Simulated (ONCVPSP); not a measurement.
# An ONCV potential for selenium, from input to tests

Task: generate the file, and judge it by its errors in other configurations, its logarithmic derivatives, its ghosts and its cutoff.

Program: ONCVPSP 4.0.1.1 (patched build). Reference atom: PBE, scalar-relativistic, spherical and spin-unpolarised. All values are calculated.

## 1. The design

The settings as typed:

| Quantity | Value |
| --- | --- |
| element | selenium (Se, Z = 34) |
| type | optimised norm-conserving Vanderbilt (ONCV) |
| frozen core | [Ne] |
| valence charge | 24 |
| reference configuration | 3s2 3p6 3d10 4s2 4p4 |
| partial waves | 3s+4s: rc 0.80 bohr, ncon 4, nbas 7, qcut 14.4 1/bohr, 2 projectors; 3p+4p: rc 0.90 bohr, ncon 5, nbas 8, qcut 19 1/bohr, 2 projectors; 3d: rc 1.00 bohr, ncon 4, nbas 8, qcut 16.4 1/bohr, 2 projectors, debl 4 Ha |
| local potential | polynomial inside 0.55 bohr (lpopt 5, dvloc0 0 Ha) |
| core correction | Teter function, fcfact 5, rcfact 1.1 |

The nodes and maxima of the atom's own shells, from an earlier all-electron run, set the scale for the radii.

All-electron outer shells of the reference configuration (PBE, scalar-relativistic, ld1.x):

```
shell  level (eV)  outermost node (bohr)  outermost maximum (bohr)
   2s    -1607.20                   0.06                      0.17
   2p    -1413.61                      –                      0.13
   3s     -213.51                   0.24                      0.50
   3p     -152.98                   0.21                      0.50
   3d      -53.12                      –                      0.45
   4s      -17.29                   0.70                      1.51
   4p       -6.51                   0.74                      1.82
```

## 2. Generation

Se.dat reads:

```
# ATOM AND REFERENCE CONFIGURATION
# atsym  z   nc   nv     iexc    psfile
  Se 34.00    3    5        4      upf
#
#   n    l    f
    1    0    2.00
    2    0    2.00
    2    1    6.00
    3    0    2.00
    3    1    6.00
    3    2   10.00
    4    0    2.00
    4    1    4.00
#
# PSEUDOPOTENTIAL AND OPTIMIZATION
# lmax
    2
#
#   l,   rc,      ep,       ncon, nbas, qcut
    0    0.80    0.00    4    7   14.40
    1    0.90    0.00    5    8   19.00
    2    1.00    0.00    4    8   16.40
#
# LOCAL POTENTIAL
# lloc, lpopt,  rc(5),   dvloc0
    4    5    0.55    0.00
#
# VANDERBILT-KLEINMAN-BYLANDER PROJECTORs
# l, nproj, debl
    0    2    0.60
    1    2    0.60
    2    2    4.00
#
# MODEL CORE CHARGE
# icmod, fcfact, rcfact
    3    5.00    1.10
#
# LOG DERIVATIVE ANALYSIS
# epsh1, epsh2, depsh
   -9.00    5.00    0.04
#
# OUTPUT GRID
# rlmax, drl
    6.00    0.01
#
# TEST CONFIGURATIONS
# ncnf
    4
# nvcnf
#   n    l    f
    5
    3    0    2.00
    3    1    6.00
    3    2   10.00
    4    0    2.00
    4    1    3.00
#
    5
    3    0    2.00
    3    1    6.00
    3    2   10.00
    4    0    2.00
    4    1    2.00
#
    5
    3    0    2.00
    3    1    6.00
    3    2   10.00
    4    0    2.00
    4    1    1.00
#
    5
    3    0    1.00
    3    1    6.00
    3    2   10.00
    4    0    2.00
    4    1    4.00
#
```

Run with:

```bash
$ oncvpsp.x < Se.dat > Se.out
```

Output in Se.out (without the consistency checks and plot data):

```text
ONCVPSP  (Optimized Norm-Conservinng Vanderbilt PSeudopotential)
scalar-relativistic version 4.0.1.1, modified

#   n    l    f        energy (Ha)
    1    0    2.00    -4.5955541E+02
    2    0    2.00    -5.9063462E+01
    2    1    6.00    -5.1949331E+01
    3    0    2.00    -7.8464607E+00
    3    1    6.00    -5.6219110E+00
    3    2   10.00    -1.9523039E+00
    4    0    2.00    -6.3530042E-01
    4    1    4.00    -2.3929200E-01

Reference configufation results
  iterations    24
  all-electron total energy (Ha)   -2.42996348D+03

Begin loop to  construct optimized pseudo wave functions
and semi-local pseudopoentials for all angular momenta

Calculating optimized projector #   1

 for l=   0

    Fraction of norm inside rc  0.860610
    Optimizing pswf for qcut=  14.38 a_B^-1,  ecut= 103.42 Ha
    Residual kinetic energy error=  4.33D-05 Ha

    Energy error per electron        Cutoff
         Ha          eV             Ha
         0.01000     0.27211       69.95
         0.00100     0.02721       85.43
         0.00010     0.00272       98.08
         0.00001     0.00027      186.33

Calculating optimized projector #   2

 for l=   0

    Fraction of norm inside rc  0.045474
    Optimizing pswf for qcut=  14.38 a_B^-1,  ecut= 103.42 Ha
    Residual kinetic energy error=  2.50D-05 Ha

    Energy error per electron        Cutoff
         Ha          eV             Ha
         0.01000     0.27211       58.02
         0.00100     0.02721       79.48
         0.00010     0.00272       94.94
         0.00001     0.00027      131.29

Calculating optimized projector #   1

 for l=   1

    Fraction of norm inside rc  0.900323
    Optimizing pswf for qcut=  18.98 a_B^-1,  ecut= 180.08 Ha
    Residual kinetic energy error=  1.59D-07 Ha

    Energy error per electron        Cutoff
         Ha          eV             Ha
         0.01000     0.27211       53.41
         0.00100     0.02721       97.26
         0.00010     0.00272      130.55
         0.00001     0.00027      151.34

Calculating optimized projector #   2

 for l=   1

    Fraction of norm inside rc  0.031678
    Optimizing pswf for qcut=  18.98 a_B^-1,  ecut= 180.08 Ha
    Residual kinetic energy error=  1.99D-08 Ha

    Energy error per electron        Cutoff
         Ha          eV             Ha
         0.01000     0.27211       40.90
         0.00100     0.02721       55.12
         0.00010     0.00272       98.69
         0.00001     0.00027      133.34

   Wellstate for l =  2  n =  5
     eigenvalue =   2.0477
     asymptotic potential =   2.5477
     half-point radius =  3.1245

Calculating optimized projector #   1

 for l=   2

    Fraction of norm inside rc  0.883425
    Optimizing pswf for qcut=  16.42 a_B^-1,  ecut= 134.73 Ha
    Residual kinetic energy error=  2.66D-06 Ha

    Energy error per electron        Cutoff
         Ha          eV             Ha
         0.01000     0.27211       93.60
         0.00100     0.02721      108.20
         0.00010     0.00272      119.69
         0.00001     0.00027      128.87

Calculating optimized projector #   2

 for l=   2

    Fraction of norm inside rc  0.042025
    Optimizing pswf for qcut=  16.42 a_B^-1,  ecut= 134.73 Ha
    Residual kinetic energy error=  3.31D-06 Ha

    Energy error per electron        Cutoff
         Ha          eV             Ha
         0.01000     0.27211       83.09
         0.00100     0.02721      102.63
         0.00010     0.00272      117.43
         0.00001     0.00027      129.16

Construct Vanderbilt / Kleinmman-Bylander projectors

B matrix Hermiticity error, ll=   0
   1   2    1.7672E-03

  Orthonormal projector coefficients  4.4164E+01  6.2957E+00

B matrix Hermiticity error, ll=   1
   1   2    9.1638E-04

  Orthonormal projector coefficients  1.9724E+01  2.8909E+00

B matrix Hermiticity error, ll=   2
   1   2   -5.7687E-04

  Orthonormal projector coefficients -1.0079E+01 -5.8848E+00

Model core correction analysis
  based on d2Exc/dn_idn_j

d2excae - all-electron derivatives

   -4.942159D-02   -4.654693D-02   -3.856143D-02   -3.450294D-03
   -1.832081D-03
   -4.654705D-02   -4.557935D-02   -3.822655D-02   -3.881524D-03
   -2.072153D-03
   -3.856172D-02   -3.822672D-02   -3.850248D-02   -5.797026D-03
   -3.022863D-03
   -3.450189D-03   -3.881382D-03   -5.796781D-03   -3.067197D-02
   -2.425275D-02
   -1.832076D-03   -2.072136D-03   -3.022811D-03   -2.425274D-02
   -2.415246D-02

d2excps - pseudofunction derivatives with no core correction

   -4.942086D-02   -4.748162D-02   -4.261733D-02   -3.775396D-03
   -2.072464D-03
   -4.748160D-02   -4.611614D-02   -4.211717D-02   -4.184810D-03
   -2.228490D-03
   -4.261751D-02   -4.211724D-02   -4.023117D-02   -5.907594D-03
   -3.120271D-03
   -3.775142D-03   -4.184679D-03   -5.907350D-03   -3.070508D-02
   -2.427539D-02
   -2.072458D-03   -2.228479D-03   -3.120221D-03   -2.427539D-02
   -2.416290D-02

rms 2nd derivative error    1.658937E-03

rmatch, rhocmatch    0.2863  151.7087

Teter function model core charge with specified parameters

d2excps - pseudofunction derivatives with core correction

   -4.675975D-02   -4.577001D-02   -4.232457D-02   -3.462057D-03
   -1.936829D-03
   -4.577003D-02   -4.504018D-02   -4.193022D-02   -3.983027D-03
   -2.142951D-03
   -4.232464D-02   -4.193027D-02   -4.016189D-02   -5.875359D-03
   -3.106872D-03
   -3.461945D-03   -3.982886D-03   -5.875117D-03   -3.066806D-02
   -2.425931D-02
   -1.936821D-03   -2.142935D-03   -3.106823D-03   -2.425930D-02
   -2.415605D-02

rms 2nd derivative error    1.639154E-03

Pseudoatom total energy -365.830338

Diagnostic tests using Vanderbilt-Kleinman-Bylander pseudopotentials
  1 or more projectors used as specified by nproj input data

   l    rcore       rmatch      e in        delta e   norm test  slope test

   0   0.8009584   0.8252772  -7.8464607  -0.0000281   1.0003521   1.0003734
   0   0.8009584   0.8252772  -0.6353004   0.0000563   1.0001759   1.0001505

   1   0.9027543   0.9301639  -5.6219110   0.0000335   1.0003065   1.0003387
   1   0.9027543   0.9301639  -0.2392920   0.0000371   1.0001831   1.0001400

   2   1.0053869   1.0359126  -1.9523039  -0.0000258   1.0002470   1.0002824
   2   1.0053869   1.0359126   2.0476960   0.0001148   1.0004363   1.0004363

 Testing for bound ghosts
   n   l    E NL Schr. Eq   E Basis Diag.   E Cutoff

   1   0       -7.846489       -7.846448    294.87
   2   0       -0.635244       -0.198796    294.87

   2   1       -5.621878       -5.621848    372.76
   3   1       -0.239255        0.175510    372.76

   3   2       -1.952330       -1.951949    341.68

 Testing for highly-localized positive-energy ghosts
       l    <radius>/rc     E Basis Diag.   E Cutoff

       0        0.899105       35.598417    294.87  WARNING - GHOST(+)

Test configuration 0

   n   l     f        eae           eps        diff
   1   0  2.0000 -459.55540933
   2   0  2.0000  -59.06346228
   2   1  6.0000  -51.94933099
   3   0  2.0000   -7.84646070   -7.84648880   -2.81D-05
   3   1  6.0000   -5.62191104   -5.62187753    3.35D-05
   3   2 10.0000   -1.95230395   -1.95232977   -2.58D-05
   4   0  2.0000   -0.63530042   -0.63524415    5.63D-05
   4   1  4.0000   -0.23929200   -0.23925495    3.71D-05

    Total energies and differences
      AE_ref= -2.42996348D+03  AE_tst= -2.42996348D+03  dif=  0.00D+00
      PS_ref= -3.65830338D+02  PS_tst= -3.65830338D+02  dif= -1.14D-13
      PSP excitation error=  1.14D-13

Test configuration 1

   n   l     f        eae           eps        diff
   1   0  2.0000 -459.94626711
   2   0  2.0000  -59.45124352
   2   1  6.0000  -52.33751397
   3   0  2.0000   -8.23244357   -8.23256519   -1.22D-04
   3   1  6.0000   -6.00783338   -6.00784011   -6.74D-06
   3   2 10.0000   -2.33760164   -2.33762937   -2.77D-05
   4   0  2.0000   -0.98705246   -0.98698257    6.99D-05
   4   1  3.0000   -0.56618812   -0.56613179    5.63D-05

    Total energies and differences
      AE_ref= -2.42996348D+03  AE_tst= -2.42956493D+03  dif=  3.99D-01
      PS_ref= -3.65830338D+02  PS_tst= -3.65431773D+02  dif=  3.99D-01
      PSP excitation error= -1.52D-05

Test configuration 2

   n   l     f        eae           eps        diff
   1   0  2.0000 -460.40626776
   2   0  2.0000  -59.90500246
   2   1  6.0000  -52.79205652
   3   0  2.0000   -8.68249154   -8.68284662   -3.55D-04
   3   1  6.0000   -6.45771085   -6.45784137   -1.31D-04
   3   2 10.0000   -2.78616712   -2.78623227   -6.52D-05
   4   0  2.0000   -1.38307407   -1.38300279    7.13D-05
   4   1  2.0000   -0.93578866   -0.93571798    7.07D-05

    Total energies and differences
      AE_ref= -2.42996348D+03  AE_tst= -2.42881713D+03  dif=  1.15D+00
      PS_ref= -3.65830338D+02  PS_tst= -3.64683925D+02  dif=  1.15D+00
      PSP excitation error= -6.95D-05

Test configuration 3

   n   l     f        eae           eps        diff
   1   0  2.0000 -460.92534538
   2   0  2.0000  -60.41417354
   2   1  6.0000  -53.30244946
   3   0  2.0000   -9.18567668   -9.18643327   -7.57D-04
   3   1  6.0000   -6.96057891   -6.96093569   -3.57D-04
   3   2 10.0000   -3.28692252   -3.28707086   -1.48D-04
   4   0  2.0000   -1.81255605   -1.81250250    5.35D-05
   4   1  1.0000   -1.33821102   -1.33813524    7.58D-05

    Total energies and differences
      AE_ref= -2.42996348D+03  AE_tst= -2.42768273D+03  dif=  2.28D+00
      PS_ref= -3.65830338D+02  PS_tst= -3.63549420D+02  dif=  2.28D+00
      PSP excitation error= -1.72D-04

Test configuration 4

   n   l     f        eae           eps        diff
   1   0  2.0000 -460.67980936
   2   0  2.0000  -60.06636068
   2   1  6.0000  -52.96255414
   3   0  1.0000   -8.72078544   -8.73266832   -1.19D-02
   3   1  6.0000   -6.48795947   -6.49672952   -8.77D-03
   3   2 10.0000   -2.79853873   -2.79807362    4.65D-04
   4   0  2.0000   -1.09061020   -1.09106024   -4.50D-04
   4   1  4.0000   -0.63515303   -0.63529135   -1.38D-04

    Total energies and differences
      AE_ref= -2.42996348D+03  AE_tst= -2.42169117D+03  dif=  8.27D+00
      PS_ref= -3.65830338D+02  PS_tst= -3.57549883D+02  dif=  8.28D+00
      PSP excitation error= -8.15D-03
```

It took 5.8 s on 1 thread of Neoverse-N1, shared host.

All-electron and pseudo partial waves u(r) = r·R(r), from the program's wave files:

| r (bohr) | 3p AE | 3p PS | 3s AE | 3s PS |
| --- | --- | --- | --- | --- |
| 0.050 | -0.4768 | 0.0368 | 0.1247 | 0.1176 |
| 0.100 | -0.7563 | 0.1433 | -0.6424 | 0.2483 |
| 0.150 | -0.5713 | 0.3076 | -0.7716 | 0.4006 |
| 0.200 | -0.1399 | 0.5118 | -0.4153 | 0.5757 |
| 0.250 | 0.3402 | 0.7335 | 0.1198 | 0.7668 |
| 0.300 | 0.7576 | 0.9486 | 0.6319 | 0.9597 |
| 0.350 | 1.0707 | 1.1355 | 1.0322 | 1.1370 |
| 0.400 | 1.2732 | 1.2767 | 1.2962 | 1.2808 |
| 0.450 | 1.3807 | 1.3641 | 1.4381 | 1.3783 |
| 0.500 | 1.4118 | 1.3957 | 1.4810 | 1.4216 |
| 0.550 | 1.3879 | 1.3784 | 1.4530 | 1.4120 |
| 0.600 | 1.3264 | 1.3227 | 1.3778 | 1.3563 |
| 0.650 | 1.2411 | 1.2402 | 1.2738 | 1.2655 |
| 0.700 | 1.1428 | 1.1427 | 1.1556 | 1.1534 |
| 0.750 | 1.0391 | 1.0390 | 1.0329 | 1.0324 |
| 0.800 | 0.9354 | 0.9351 | 0.9123 | 0.9120 |
| 0.850 | 0.8352 | 0.8349 | 0.7982 | 0.7979 |
| 0.900 | 0.7407 | 0.7404 | 0.6928 | 0.6926 |
| 0.950 | 0.6532 | 0.6530 | 0.5975 | 0.5973 |
| 1.000 | 0.5734 | 0.5732 | 0.5124 | 0.5122 |
| 1.050 | 0.5013 | 0.5011 | 0.4375 | 0.4373 |
| 1.100 | 0.4368 | 0.4366 | 0.3719 | 0.3718 |
| 1.150 | 0.3795 | 0.3794 | 0.3152 | 0.3151 |
| 1.200 | 0.3289 | 0.3288 | 0.2664 | 0.2663 |
| 1.250 | 0.2845 | 0.2844 | 0.2245 | 0.2244 |
| 1.300 | 0.2455 | 0.2454 | 0.1888 | 0.1887 |

Densities times 4π (e/bohr³); a dash where the program caps the true core:

| r (bohr) | pseudo valence | true core | model core |
| --- | --- | --- | --- |
| 0.050 | 15.89 | – | 700.2 |
| 0.150 | 52.72 | – | 364.2 |
| 0.250 | 122.9 | 319.2 | 89.31 |
| 0.350 | 175.7 | 39.21 | 7.53 |
| 0.450 | 166.3 | 4.37 | 0.03294 |
| 0.550 | 114.8 | 0.4723 | 0.01188 |
| 0.650 | 64.66 | 0.05021 | 0.0002557 |
| 0.750 | 33.61 | 0.005369 | 0.0001558 |
| 0.850 | 17.83 | 0.0005752 | 7.515e-05 |
| 0.950 | 10.12 | 6.236e-05 | 2.374e-08 |
| 1.050 | 6.22 | 6.782e-06 | 0 |
| 1.150 | 4.179 | 7.537e-07 | 0 |
| 1.250 | 3.059 | 1e-07 | 0 |

## 3. The configuration tests of the same run

Energies count from the reference configuration 3s2 3p6 3d10 4s2 4p4; the error is all-electron less pseudo.

| valence configuration | charge | ΔE all-electron (eV) | error AE − PS (meV) |
| --- | --- | --- | --- |
| 3s2 3p6 3d10 4s2 4p3 | +1 | 10.845 | -0.4 |
| 3s2 3p6 3d10 4s2 4p2 | +2 | 31.194 | -1.9 |
| 3s2 3p6 3d10 4s2 4p1 | +3 | 62.062 | -4.7 |
| 3s1 3p6 3d10 4s2 4p4 | +1 | 225.101 | -222 |

## 4. Logarithmic derivatives

Taken from the files of the generation run. The phase is arctan(r·R′/R) of the radial function R, unwrapped, with energies in Ha. A pole is an energy at which the radial function vanishes at the test radius. The pseudo phase is shifted by a multiple of π to meet the all-electron one at the reference energy. Levels narrower than the energy grid can be missing from the poles. The last column is the largest difference on the grid between −0.5 and +0.5 Ha.

| channel | radius (bohr) | reference (Ha) | poles AE | poles PS | window around the reference with phases within 0.05 rad (Ha) | largest difference near zero (rad) |
| --- | --- | --- | --- | --- | --- | --- |
| s | 0.81 | -0.64 | -4.47 | -4.47 | the whole range | 0.000 |
| p | 0.91 | -0.24 | -3.80 | -3.80 | the whole range | 0.000 |
| d | 1.02 | -1.95 | -0.86 | -0.86 | the whole range | 0.000 |

Phases (rad) along the scan:

| E (Ha) | s AE | s PS | d AE | d PS |
| --- | --- | --- | --- | --- |
| -8.96 | 2.132 | 2.132 | 1.240 | 1.240 |
| -8.24 | 1.953 | 1.953 | 1.216 | 1.216 |
| -7.52 | 1.830 | 1.830 | 1.186 | 1.186 |
| -6.80 | 1.742 | 1.742 | 1.147 | 1.147 |
| -6.08 | 1.676 | 1.676 | 1.094 | 1.094 |
| -5.36 | 1.623 | 1.623 | 1.015 | 1.015 |
| -4.64 | 1.580 | 1.580 | 0.884 | 0.884 |
| -3.92 | 1.542 | 1.542 | 0.627 | 0.627 |
| -3.20 | 1.509 | 1.509 | 0.032 | 0.031 |
| -2.48 | 1.479 | 1.479 | -0.839 | -0.839 |
| -1.76 | 1.450 | 1.450 | -1.312 | -1.312 |
| -1.04 | 1.422 | 1.422 | -1.532 | -1.532 |
| -0.32 | 1.393 | 1.393 | -1.666 | -1.666 |
| 0.40 | 1.364 | 1.364 | -1.768 | -1.768 |
| 1.12 | 1.334 | 1.334 | -1.865 | -1.865 |
| 1.84 | 1.300 | 1.300 | -1.972 | -1.972 |
| 2.56 | 1.264 | 1.264 | -2.108 | -2.108 |
| 3.28 | 1.222 | 1.222 | -2.302 | -2.302 |
| 4.00 | 1.173 | 1.173 | -2.602 | -2.601 |
| 4.72 | 1.115 | 1.115 | -3.042 | -3.041 |

## 5. Convergence and ghost test

Read off the output, the cutoffs (Ha) at which the residual kinetic energy of the hardest occupied pseudo-wave falls to 1 and 0.1 mHa per electron: 108 Ha and 131 Ha.

The program's own ghost test: no bound ghost flagged; GHOST(+) flagged for s at 968.7 eV.

Cutoff (Ha) at which the first wave of each channel reaches a given error (Ha per electron):

| error | s | p | d |
| --- | --- | --- | --- |
| 1.0e-02 | 70.0 | 53.4 | 93.6 |
| 3.2e-03 | 78.8 | 60.8 | 101.3 |
| 1.0e-03 | 85.4 | 97.3 | 108.2 |
| 3.2e-04 | 92.4 | 116.6 | 114.3 |
| 1.0e-04 | 98.1 | 130.6 | 119.7 |
| 3.2e-05 | 111.8 | 141.6 | 124.2 |
| 1.0e-05 | 186.3 | 151.3 | 128.9 |

## 6. Summary of results

| quantity | value |
| --- | --- |
| cutoffs for 1 and 0.1 mHa per electron, occupied waves | 108 Ha and 131 Ha |
| bound ghosts | none found |
| GHOST(+) flags | s at 969 eV |
| largest test error (AE − PS) | -222 meV, for 3s1 3p6 3d10 4s2 4p4 |
| largest phase difference near zero energy, channels read | 0.000 rad |
| rms error of d²Exc/dn², without and with the model core | 1.66 and 1.64 mHa |

In words: The worst unpolarised test, 3s1 3p6 3d10 4s2 4p4, is off by 222 meV on 225.1 eV; by total energies transferability rates as fair for so large an energy. That test lies far up in energy; among those under 40 eV, nearer to bonding, the largest error is 1.9 meV. The potential is very hard: the looser tolerance needs 108 Ha. No bound ghost shows below the valence levels. Near zero energy the phases of the channels with partial waves agree within 0.001 rad. The program also flags highly localised states, GHOST(+) (s). These are tests on the free atom; a crystal test is still owed.
